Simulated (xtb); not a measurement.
# GFN1-xTB run of C2H4Cl2 (SMILES CC(Cl)Cl)

What is the electronic atomisation energy of C2H4Cl2 at GFN1-xTB? 

Program for the calculation: xtb 6.7.1 later snapshot.

2 further runs of the same task are left out: 2 set aside as unsound or not needed.

## Step 1: The molecule

C2H4Cl2: 8 atoms, total charge 0, spin state singlet. As SMILES, `CC(Cl)Cl`. The coordinates come from a GFN2-xTB relaxation.

Bond lengths: C1–C2 1.510 Å, C2–Cl3 1.783 Å, C2–Cl4 1.783 Å, C1–H5 1.087 Å, C1–H6 1.087 Å, C1–H7 1.088 Å, C2–H8 1.092 Å. Some angles: C1–C2–Cl3 110.6°, C1–C2–Cl4 110.5°, Cl3–C2–Cl4 109.0°, C1–C2–H8 112.8°, Cl3–C2–H8 106.9°, Cl4–C2–H8 106.9°, C2–C1–H5 110.5°, C2–C1–H6 109.6°, C2–C1–H7 109.7°, H5–C1–H6 108.9°.

## Step 2: Energy and gradient at GFN1-xTB

coord reads:

```
$coord
      0.403702192004      1.513916290221     -0.000472431531  c
     -0.354323648367     -1.223427590344      0.272876452396  c
      2.079076682313     -3.246398304017     -0.882483202939  cl
     -3.193108027303     -1.839516101494     -1.434774560122  cl
      0.735197948786      1.973762245388     -1.975387409855  h
     -1.093943556285      2.720808776975      0.723084804327  h
      2.127019034095      1.864101438376      1.064369342434  h
     -0.703620625243     -1.763227857843      2.232768108029  h
$end
```

Run with:

```
xtb --grad --gfn 1 -- coord | tee coord.out
```

What it wrote:

```text
* xtb version 6.7.1
[...]
          :  # basis functions                  36          :
[...]
          :  # electrons                        26          :
[...]
          :  Hamiltonian                  GFN1-xTB          :
[...]
          :  net charge                          0          :
          :  unpaired electrons                  0          :
[...]
   *** convergence criteria satisfied after 10 iterations ***
[...]
         ::                     SUMMARY                     ::
         :::::::::::::::::::::::::::::::::::::::::::::::::::::
         :: total energy             -14.888496960469 Eh    ::
         :: gradient norm              0.010744872593 Eh/a0 ::
         :: HOMO-LUMO gap              6.289350318710 eV    ::
         ::.................................................::
         :: SCC energy               -14.978189017222 Eh    ::
         :: -> electrostatic           0.007386327876 Eh    ::
         :: repulsion energy           0.092442373362 Eh    ::
         :: dispersion energy         -0.002750316609 Eh    ::
         :: halogen bond corr.         0.000000000000 Eh    ::
         :: add. restraining           0.000000000000 Eh    ::
         :: total charge               0.000000000000 e     ::
         :::::::::::::::::::::::::::::::::::::::::::::::::::::
[...]
        13        2.0000           -0.4573238             -12.4444 (HOMO)
        14                         -0.2261944              -6.1551 (LUMO)
[...]
     #   Z sym  total        # sym  WBO       # sym  WBO       # sym  WBO
 ---------------------------------------------------------------------------
     1   6      3.993 --     2      1.032     5      0.984     6      0.979
                             7      0.979
     2   6      3.920 --     1      1.032     8      0.988     3      0.949
                             4      0.949
     3  17      1.032 --     2      0.949
     4  17      1.032 --     2      0.949
     5   1      1.011 --     1      0.984
     6   1      1.008 --     1      0.979
     7   1      1.008 --     1      0.979
     8   1      1.025 --     2      0.988
 ---------------------------------------------------------------------------
[...]
          | TOTAL ENERGY              -14.888496960469 Eh   |
          | GRADIENT NORM               0.010744872593 Eh/α |
          | HOMO-LUMO GAP               6.289350318710 eV   |
           -------------------------------------------------
[...]
```

Standard error:

```text
normal termination of xtb
```

Wall time 0.017 s (1 thread of Arm Neoverse V2, shared host).

## Step 3: The C atom: a single-point energy at GFN1-xTB

in.coord reads:

```
$coord angs
     0.0000000     0.0000000     0.0000000  C
$end
```

Run the same way, it converges to -1.73932 Eh (log not shown).

## Step 4: The Cl atom: the energy at GFN1-xTB

coord reads:

```
$coord
      0.000000000000      0.000000000000      0.000000000000  cl
$end
```

Run the same way, it converges to -4.16635 Eh (log not shown).

## Step 5: The H atom: the energy at GFN1-xTB

coord reads:

```
$coord angs
     0.0000000     0.0000000     0.0000000  H
$end
```

Run the same way, it converges to -0.40143 Eh (log not shown).

## Step 6: Summary of results

At GFN1-xTB:

| quantity | value |
| --- | --- |
| molecule: total energy | -14.88850 Eh |
| molecule: dipole moment | 2.26 D |
| molecule: HOMO energy | -12.44 eV |
| molecule: LUMO energy | -6.16 eV |
| molecule: HOMO–LUMO gap | 6.29 eV |
| molecule: dispersion energy | -7.22 kJ/mol |
| molecule: largest force on an atom | 0.447 eV/Å |
| C atom: total energy | -1.73932 Eh |
| C atom: dipole moment | 0.00 D |
| C atom: HOMO energy (partly filled) | -10.05 eV |
| C atom: LUMO energy | -10.05 eV |
| Cl atom: total energy | -4.16635 Eh |
| Cl atom: dipole moment | 0.00 D |
| Cl atom: HOMO energy (partly filled) | -12.88 eV |
| Cl atom: LUMO energy | -1.19 eV |
| H atom: total energy | -0.40143 Eh |
| H atom: dipole moment | 0.00 D |
| H atom: HOMO energy (partly filled) | -10.92 eV |
| electronic atomisation energy | 40.040 eV |

What this shows: The method runs without spin polarisation, so open shells lack the exchange term that lowers high spin: such energies come out too high. The largest force (molecule) is 0.45 eV/Å: the shape isn't a stationary point for this species at this level. Taking the molecule apart into free atoms costs 40.04 eV (3863 kJ/mol), before zero-point energy and without spin-orbit coupling. Tight-binding and semi-empirical models aren't fitted to free atoms, so this value can be far from the true one. Mulliken charges (molecule) run from -0.14 on Cl4 to +0.19 on C2.
